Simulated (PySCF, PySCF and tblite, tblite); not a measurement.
# C4H9O3S+: a path driven as rotation about a bond, and NMR exchange

Aim: the barrier and rate of rotation about a bond in C4H9O3S+ (`C[S+](C)(=O)COC=O`), and what it does to NMR lines.

Computed with tblite 0.8.0 (tight binding) and PySCF 2.14.0 (DFT, with response routines of our own); each step states its level. Atoms count from 0 throughout.

### Step 1. The starting structure

17 atoms, charge 1, multiplicity 1; geometry from: force field or distance geometry start.

Bonds of the start (Å): C0–H10 1.09, C0–H8 1.09, C0–H9 1.11, C0–S1 1.74, C2–H11 1.09, C2–H12 1.09, C2–H13 1.09, C4–H14 1.08, C4–H15 1.09, C4–O5 1.43, C6–H16 1.10, C6–O7 1.22, O5–C6 1.36, S1–C2 1.75, S1–C4 1.77, S1–O3 1.64.

### Step 2. GFN2-xTB relaxation, start minimum

Job settings and geometry (Å):

```
{"job": {"xc": "GFN2-xTB", "basis": "xTB", "kind": "relax"}, "charge": 1, "multiplicity": 1}
C     -1.211500     1.599600    -0.016100
S     -0.758700    -0.046200     0.340300
C     -1.944800    -1.269900    -0.054200
O     -0.758000    -0.070000     1.981200
C      0.904200    -0.479500    -0.065200
O      1.833000     0.567300     0.206300
C      3.116900     0.241200    -0.093000
O      3.499600    -0.798500    -0.597300
H     -0.510800     2.279000     0.468300
H     -2.233800     1.771300     0.367000
H     -1.196900     1.733900    -1.099600
H     -2.038800    -1.321700    -1.142800
H     -1.634000    -2.226000     0.354500
H     -2.906200    -0.975800     0.377100
H      1.152900    -1.369500     0.500200
H      0.899000    -0.696300    -1.133300
H      3.780900     1.073300     0.196400
```

Run with:

```sh
OMP_NUM_THREADS=1 python ens_run.py task.json out
```

One launch serves the whole session.

What it wrote:

```text
step      E/eV     max force
  0    -762.91784    9.822
  1    -764.14162    3.803
  2    -764.13953    3.284
  3    -764.22311    1.325
  4    -764.23896    0.828
  5    -764.25020    0.423
  6    -764.26855    0.356
  7    -764.27549    0.320
  8    -764.28508    0.262
  9    -764.29682    0.265
 10    -764.31107    0.373
 11    -764.32170    0.285
 12    -764.32773    0.204
 13    -764.33215    0.192
 14    -764.33733    0.216
 15    -764.34223    0.202
 16    -764.34635    0.159
 17    -764.34996    0.131
 18    -764.35309    0.174
 19    -764.35514    0.136
 20    -764.35617    0.057
 21    -764.35683    0.065
 22    -764.35764    0.087
 23    -764.35870    0.104
 24    -764.35982    0.096
 25    -764.36087    0.083
 26    -764.36208    0.090
 27    -764.36381    0.140
 28    -764.36603    0.152
 29    -764.36811    0.111
 30    -764.36953    0.093
 31    -764.37053    0.098
 32    -764.37170    0.110
 33    -764.37306    0.123
 34    -764.37428    0.091
 35    -764.37530    0.075
 36    -764.37640    0.109
 37    -764.37785    0.150
 38    -764.37962    0.146
 39    -764.38148    0.101
 40    -764.38347    0.115
 41    -764.38614    0.152
 42    -764.38936    0.414
 43    -764.39317    0.349
 44    -764.39771    0.285
 45    -764.40256    0.200
 46    -764.40523    0.278
 47    -764.40843    0.218
 48    -764.41205    0.209
 49    -764.41529    0.230
 50    -764.41802    0.177
 51    -764.42032    0.425
 52    -764.42319    0.214
 53    -764.42593    0.160
 54    -764.42764    0.135
 55    -764.43076    0.186
 56    -764.43261    0.171
 57    -764.43452    0.226
 58    -764.43775    0.164
 59    -764.44262    0.176
 60    -764.44706    0.197
 61    -764.44979    0.185
 62    -764.45208    0.232
 63    -764.45470    0.219
 64    -764.45741    0.181
 65    -764.46057    0.174
 66    -764.46209    0.137
 67    -764.46380    0.129
 68    -764.46513    0.096
 69    -764.46636    0.167
 70    -764.46743    0.115
 71    -764.46861    0.095
 72    -764.47004    0.149
 73    -764.47131    0.105
 74    -764.47255    0.093
 75    -764.47360    0.079
 76    -764.47423    0.058
 77    -764.47462    0.069
 78    -764.47496    0.076
 79    -764.47545    0.103
 80    -764.47643    0.112
 81    -764.47709    0.091
 82    -764.47776    0.043
 83    -764.47826    0.048
 84    -764.47874    0.058
 85    -764.47920    0.063
 86    -764.47970    0.044
 87    -764.48021    0.082
 88    -764.48066    0.060
 89    -764.48114    0.074
 90    -764.48160    0.064
 91    -764.48202    0.098
 92    -764.48237    0.078
 93    -764.48271    0.091
 94    -764.48308    0.047
 95    -764.48350    0.053
 96    -764.48396    0.053
 97    -764.48441    0.049
 98    -764.48480    0.038
 99    -764.48510    0.035
100    -764.48534    0.030
101    -764.48555    0.029
102    -764.48578    0.031
103    -764.48607    0.053
104    -764.48644    0.062
105    -764.48691    0.058
106    -764.48749    0.069
107    -764.48825    0.068
108    -764.48932    0.092
109    -764.49094    0.113
110    -764.49320    0.120
111    -764.49589    0.172
112    -764.49531    0.289
113    -764.49947    0.125
114    -764.50094    0.134
115    -764.50352    0.127
116    -764.50524    0.128
117    -764.50639    0.075
118    -764.50724    0.079
119    -764.50815    0.066
120    -764.50912    0.077
121    -764.51025    0.079
122    -764.51096    0.115
123    -764.51177    0.062
124    -764.51241    0.069
125    -764.51379    0.134
126    -764.51470    0.100
127    -764.51653    0.175
128    -764.51866    0.097
129    -764.51964    0.234
130    -764.52119    0.115
131    -764.52256    0.166
132    -764.52449    0.269
133    -764.52522    0.116
134    -764.52648    0.107
135    -764.52785    0.205
136    -764.52890    0.116
137    -764.53039    0.103
138    -764.53238    0.124
139    -764.53407    0.150
140    -764.53661    0.187
141    -764.53886    0.285
142    -764.54127    0.178
143    -764.53935    0.889
144    -764.54830    0.214
145    -764.55341    0.144
146    -764.56832    0.667
147    -764.58170    0.367
148    -764.59745    0.868
149    -764.60987    0.863
150    -764.62215    0.748
151    -764.63541    0.243
152    -764.64323    0.200
153    -764.65747    0.212
154    -764.66205    0.237
155    -764.66744    0.407
156    -764.67253    0.280
157    -764.67757    0.179
158    -764.68148    0.155
159    -764.68456    0.163
160    -764.68598    0.152
161    -764.68762    0.119
162    -764.68915    0.108
163    -764.69042    0.082
164    -764.69212    0.086
165    -764.69380    0.085
166    -764.69517    0.069
167    -764.69606    0.075
168    -764.69677    0.068
169    -764.69747    0.059
170    -764.69815    0.053
171    -764.69861    0.046
172    -764.69885    0.040
173    -764.69905    0.030
174    -764.69925    0.023
175    -764.69942    0.023
176    -764.69956    0.026
177    -764.69966    0.028
178    -764.69976    0.025
179    -764.69986    0.025
180    -764.69996    0.024
181    -764.70005    0.021
182    -764.70014    0.021
183    -764.70025    0.027
184    -764.70042    0.029
185    -764.70065    0.037
186    -764.70090    0.038
187    -764.70114    0.035
188    -764.70134    0.027
189    -764.70153    0.027
190    -764.70170    0.027
191    -764.70188    0.028
192    -764.70203    0.029
193    -764.70215    0.021
194    -764.70223    0.017
195    -764.70230    0.016
196    -764.70234    0.013
197    -764.70238    0.013
198    -764.70240    0.012
199    -764.70242    0.012
200    -764.70244    0.009
201    -764.70245    0.007
202    -764.70245    0.006
203    -764.70246    0.007
204    -764.70246    0.005
205    -764.70247    0.004
206    -764.70247    0.007
207    -764.70248    0.008
208    -764.70249    0.008
209    -764.70250    0.008
210    -764.70251    0.012
211    -764.70253    0.014
212    -764.70255    0.011
213    -764.70258    0.013
214    -764.70261    0.013
215    -764.70264    0.017
216    -764.70268    0.020
217    -764.70272    0.020
218    -764.70278    0.022
219    -764.70284    0.020
220    -764.70289    0.020
221    -764.70292    0.018
222    -764.70293    0.010
223    -764.70294    0.007
224    -764.70295    0.007
225    -764.70295    0.007
226    -764.70296    0.006
227    -764.70296    0.003
228    -764.70296    0.004
229    -764.70296    0.004
230    -764.70296    0.003
```

Gain 1.785 eV; displacement 1.33 Å root mean square.

### Step 3. Relaxed scan, rotation

Job settings and geometry (Å):

```
{"job": {"xc": "GFN2-xTB", "basis": "xTB", "coordinate": [["t", [7, 6, 5, 4], 0.5], ["t", [16, 6, 5, 4], 0.5]], "kind": "drive"}, "charge": 1, "multiplicity": 1}
C     -1.589919     1.374835    -0.344954
S     -0.333950     0.291168     0.360684
C     -1.196512    -1.280448     0.561733
O      0.150511     0.847390     1.574492
C      1.010132     0.285576    -0.959962
O      2.246466     0.361700    -0.340021
C      2.461417    -0.585864     0.576932
O      1.613026    -1.380906     0.858498
H     -1.176168     2.374501    -0.437303
H     -2.438265     1.411768     0.332420
H     -1.896304     0.994341    -1.312285
H     -1.570725    -1.592001    -0.406349
H     -0.514223    -2.016498     0.976252
H     -2.013938    -1.104983     1.255576
H      0.887132    -0.637425    -1.534964
H      0.889290     1.177946    -1.572315
H      3.465032    -0.509071     1.001418
```

What it wrote:

```text
point  coordinate     E/eV
  0    101.100     -764.64830
  1    115.500     -764.50613
  2    130.100     -764.30282
  3    145.000     -764.06893
  4    161.500     -763.98239
  5    176.900     -763.99817
  6    192.300     -764.00948
  7    207.500     -764.05559
  8    222.500     -764.10930
  9    237.400     -764.15373
 10    252.200     -764.18286
 11    266.900     -764.18111
```

The highest point is number 4, 15.4 kcal/mol above the first.

### Step 4. Nudged elastic band, leg 1

Changed since step 3:

```diff
@@ -1,2 +1,2 @@
-{"job": {"xc": "GFN2-xTB", "basis": "xTB", "coordinate": [["t", [7, 6, 5, 4], 0.5], ["t", [16, 6, 5, 4], 0.5]], "kind": "drive"}, "charge": 1, "multiplicity": 1}
+{"job": {"xc": "GFN2-xTB", "basis": "xTB", "kind": "neb"}, "charge": 1, "multiplicity": 1}
 C     -1.589919     1.374835    -0.344954
```

What it wrote:

```text
image   E - E0 / eV
  0       0.0000
  1       0.0129
  2       0.0767
  3       0.3144
  4       0.7049
  5       0.5481
  6       0.5105
```

The highest point is number 4, 16.3 kcal/mol above the first.

### Step 5. Saddle search, leg 1

Job settings and geometry (Å):

```
{"job": {"xc": "GFN2-xTB", "basis": "xTB", "kind": "saddle"}, "charge": 1, "multiplicity": 1}
C     -1.780633     1.342491    -0.548453
S     -0.449845     0.436660     0.266100
C     -1.036445    -1.237102     0.548551
O     -0.066964     1.081337     1.476423
C      1.036681     0.349008    -0.902246
O      1.757976    -0.775406    -0.619176
C      2.443110    -0.851807     0.602113
O      1.932084    -1.323789     1.553327
H     -1.432481     2.346859    -0.770933
H     -2.618940     1.403913     0.140705
H     -2.067806     0.823616    -1.455418
H     -1.377167    -1.655781    -0.391241
H     -0.216065    -1.821208     0.962930
H     -1.841652    -1.187354     1.275978
H      0.664308     0.265850    -1.924104
H      1.579205     1.288334    -0.739989
H      3.474635    -0.485622     0.525435
```

What it wrote:

```text
step      E/eV     max force
  0    -763.99807   0.0215
  1    -764.00179   0.1095
  2    -764.00020   0.0254
  3    -764.00169   0.0295
  4    -764.00298   0.0465
  5    -764.00427   0.0222
  6    -764.00506   0.0420
  7    -764.00541   0.0220
  8    -764.00542   0.0396
  9    -764.00511   0.0563
 10    -764.00543   0.0134
 11    -764.00549   0.0067
 12    -764.00549   0.0022
lowest wavenumbers (cm-1): -195.0 40.3 107.6 120.8 136.9 161.5
```

Point group C1; 1 imaginary mode, 195i cm⁻¹, carried by O7, H16, C6, O5. Steps downhill from it reached both ends.

### Step 6. Shieldings, start: PBE0/pcSseg-1

Job settings and geometry (Å):

```
{"job": {"kind": "nmr", "xc": "PBE0", "basis": "pcSseg-1", "pop": false}, "charge": 1, "multiplicity": 1}
C     -1.589919     1.374835    -0.344954
S     -0.333950     0.291168     0.360684
C     -1.196512    -1.280448     0.561733
O      0.150511     0.847390     1.574492
C      1.010132     0.285576    -0.959962
O      2.246466     0.361700    -0.340021
C      2.461417    -0.585864     0.576932
O      1.613026    -1.380906     0.858498
H     -1.176168     2.374501    -0.437303
H     -2.438265     1.411768     0.332420
H     -1.896304     0.994341    -1.312285
H     -1.570725    -1.592001    -0.406349
H     -0.514223    -2.016498     0.976252
H     -2.013938    -1.104983     1.255576
H      0.887132    -0.637425    -1.534964
H      0.889290     1.177946    -1.572315
H      3.465032    -0.509071     1.001418
```

What it wrote:

```text
coarse grid: 14808 points
cycle   1  E = -780.3669967491  dE =  2.019e+00  |g| = 1.231e+00  |ddm| = 3.665e+00
cycle   2  E = -779.3010410870  dE =  1.066e+00  |g| = 2.640e+00  |ddm| = 3.111e+00
cycle   3  E = -780.6380571238  dE = -1.337e+00  |g| = 3.166e-01  |ddm| = 2.451e+00
cycle   4  E = -780.6549395570  dE = -1.688e-02  |g| = 1.484e-01  |ddm| = 3.556e-01
cycle   5  E = -780.6587603509  dE = -3.821e-03  |g| = 2.701e-02  |ddm| = 9.624e-02
cycle   6  E = -780.6588953000  dE = -1.349e-04  |g| = 9.057e-03  |ddm| = 2.301e-02
cycle   7  E = -780.6589074953  dE = -1.220e-05  |g| = 4.475e-03  |ddm| = 8.373e-03
cycle   8  E = -780.6589109998  dE = -3.505e-06  |g| = 7.376e-04  |ddm| = 2.911e-03
final grid: 138552 points
cycle   9  E = -780.7398921815  dE = -1.619e-05  |g| = 1.538e-02  |ddm| = 2.553e-02
cycle  10  E = -780.7398241681  dE =  6.801e-05  |g| = 2.438e-02  |ddm| = 2.594e-02
cycle  11  E = -780.7399353660  dE = -1.112e-04  |g| = 3.482e-03  |ddm| = 1.832e-02
cycle  12  E = -780.7399375691  dE = -2.203e-06  |g| = 4.025e-04  |ddm| = 2.702e-03
cycle  13  E = -780.7399375948  dE = -2.573e-08  |g| = 1.474e-04  |ddm| = 3.349e-04
cycle  14  E = -780.7399375990  dE = -4.196e-09  |g| = 3.832e-05  |ddm| = 1.392e-04
cycle  15  E = -780.7399375993  dE = -2.947e-10  |g| = 1.429e-05  |ddm| = 4.055e-05
converged SCF energy = -780.7399375993

GIAO shielding tensors (ppm)
atom      isotropic    diamagn.    paramagn.     s11        s22        s33       span
  0 C      141.112     255.520    -114.408    115.393    120.131    187.812     72.419
  1 S      222.957    1057.057    -834.100    103.346    126.397    439.128    335.781
  2 C      133.732     256.822    -123.091    103.491    108.218    189.486     85.995
  3 O      224.525     398.144    -173.619     10.582    315.342    347.651    337.069
  4 C       99.749     256.529    -156.779     72.778     95.670    130.800     58.022
  5 O      122.905     396.862    -273.957    -44.319    176.427    236.609    280.928
  6 C       15.773     249.587    -233.814    -87.705     54.622     80.402    168.107
  7 O     -120.872     406.224    -527.096   -365.689   -270.931    274.003    639.691
  8 H       28.179      29.406      -1.227     24.403     25.916     34.218      9.815
  9 H       27.849      28.542      -0.693     24.254     25.845     33.449      9.194
 10 H       28.935      30.487      -1.551     25.830     26.351     34.625      8.795
 11 H       28.690      30.927      -2.237     25.621     26.287     34.162      8.541
 12 H       26.284      29.788      -3.503     21.144     26.282     31.426     10.282
 13 H       27.708      29.007      -1.299     24.377     25.745     33.002      8.625
 14 H       26.508      32.127      -5.619     22.996     25.893     30.634      7.638
 15 H       26.330      31.071      -4.742     22.005     27.090     29.895      7.890
 16 H       23.202      25.457      -2.255     19.341     22.592     27.673      8.332
```

It took 35 s on 1 thread of Intel Xeon Platinum 8259CL at 2.50GHz, shared host; peak memory 0.85 GiB.

Key values: HOMO -13.35 eV, LUMO -5.28 eV.

### Step 7. Shieldings, saddle of leg 1: PBE0/pcSseg-1

Job settings and geometry (Å):

```
{"job": {"kind": "nmr", "xc": "PBE0", "basis": "pcSseg-1", "pop": false}, "charge": 1, "multiplicity": 1}
C     -1.809456     1.318963    -0.581254
S     -0.472616     0.480685     0.293753
C     -1.008709    -1.206481     0.596903
O     -0.146888     1.162576     1.500757
C      1.041131     0.405569    -0.845972
O      1.683452    -0.782485    -0.645199
C      2.451449    -0.942972     0.517232
O      1.995413    -1.441399     1.482395
H     -1.474736     2.314119    -0.858812
H     -2.656529     1.406565     0.094063
H     -2.077272     0.742615    -1.459217
H     -1.147085    -1.708290    -0.354028
H     -0.244246    -1.706435     1.190714
H     -1.936648    -1.165173     1.159655
H      0.682595     0.434613    -1.875829
H      1.632931     1.293526    -0.594621
H      3.487216    -0.605996     0.379460
```

What it wrote:

```text
coarse grid: 14808 points
cycle   1  E = -780.3251918356  dE =  1.949e+00  |g| = 1.273e+00  |ddm| = 3.661e+00
cycle   2  E = -779.0695941922  dE =  1.256e+00  |g| = 2.837e+00  |ddm| = 3.221e+00
cycle   3  E = -780.6181530951  dE = -1.549e+00  |g| = 3.374e-01  |ddm| = 2.549e+00
cycle   4  E = -780.6368363886  dE = -1.868e-02  |g| = 1.677e-01  |ddm| = 4.098e-01
cycle   5  E = -780.6417595240  dE = -4.923e-03  |g| = 2.915e-02  |ddm| = 1.185e-01
cycle   6  E = -780.6419322331  dE = -1.727e-04  |g| = 7.530e-03  |ddm| = 2.558e-02
cycle   7  E = -780.6419434620  dE = -1.123e-05  |g| = 1.496e-03  |ddm| = 7.119e-03
cycle   8  E = -780.6419437855  dE = -3.235e-07  |g| = 9.046e-04  |ddm| = 1.663e-03
final grid: 138552 points
cycle   9  E = -780.7231921214  dE = -1.820e-05  |g| = 1.555e-02  |ddm| = 2.513e-02
cycle  10  E = -780.7231182799  dE =  7.384e-05  |g| = 2.519e-02  |ddm| = 2.614e-02
cycle  11  E = -780.7232353904  dE = -1.171e-04  |g| = 3.687e-03  |ddm| = 1.829e-02
cycle  12  E = -780.7232378470  dE = -2.457e-06  |g| = 4.700e-04  |ddm| = 2.772e-03
cycle  13  E = -780.7232378808  dE = -3.383e-08  |g| = 1.923e-04  |ddm| = 4.564e-04
cycle  14  E = -780.7232378877  dE = -6.825e-09  |g| = 6.288e-05  |ddm| = 1.630e-04
cycle  15  E = -780.7232378883  dE = -6.517e-10  |g| = 2.217e-05  |ddm| = 5.152e-05
converged SCF energy = -780.7232378883

GIAO shielding tensors (ppm)
atom      isotropic    diamagn.    paramagn.     s11        s22        s33       span
  0 C      142.016     255.855    -113.839    110.546    126.510    188.992     78.445
  1 S      197.895    1057.707    -859.811     85.489    119.447    388.750    303.260
  2 C      140.476     258.490    -118.013    110.114    127.871    183.444     73.330
  3 O      215.155     397.583    -182.428     -7.250    307.823    344.892    352.142
  4 C       87.925     254.065    -166.141     56.443     77.402    129.928     73.485
  5 O      160.238     401.344    -241.107     84.256    161.449    235.009    150.753
  6 C       18.612     248.317    -229.705   -101.022     66.002     90.857    191.878
  7 O     -227.262     399.793    -627.055   -561.193   -378.591    257.999    819.192
  8 H       27.862      28.916      -1.054     24.337     25.735     33.513      9.176
  9 H       27.769      28.044      -0.275     24.466     25.602     33.239      8.774
 10 H       29.018      30.323      -1.305     25.515     26.637     34.902      9.387
 11 H       28.868      31.872      -3.004     25.835     26.170     34.598      8.763
 12 H       26.121      31.143      -5.022     20.971     25.529     31.862     10.891
 13 H       27.771      29.614      -1.843     24.347     25.914     33.052      8.705
 14 H       26.038      30.991      -4.953     22.261     26.963     28.890      6.629
 15 H       25.897      31.177      -5.280     22.164     26.373     29.154      6.990
 16 H       23.046      25.283      -2.237     19.282     22.591     27.265      7.983
```

It took 35 s on 1 thread of Intel Xeon Platinum 8259CL at 2.50GHz, shared host; peak memory 0.86 GiB.

Key values: HOMO -13.08 eV, LUMO -5.34 eV.

[end of part 1 of 2]
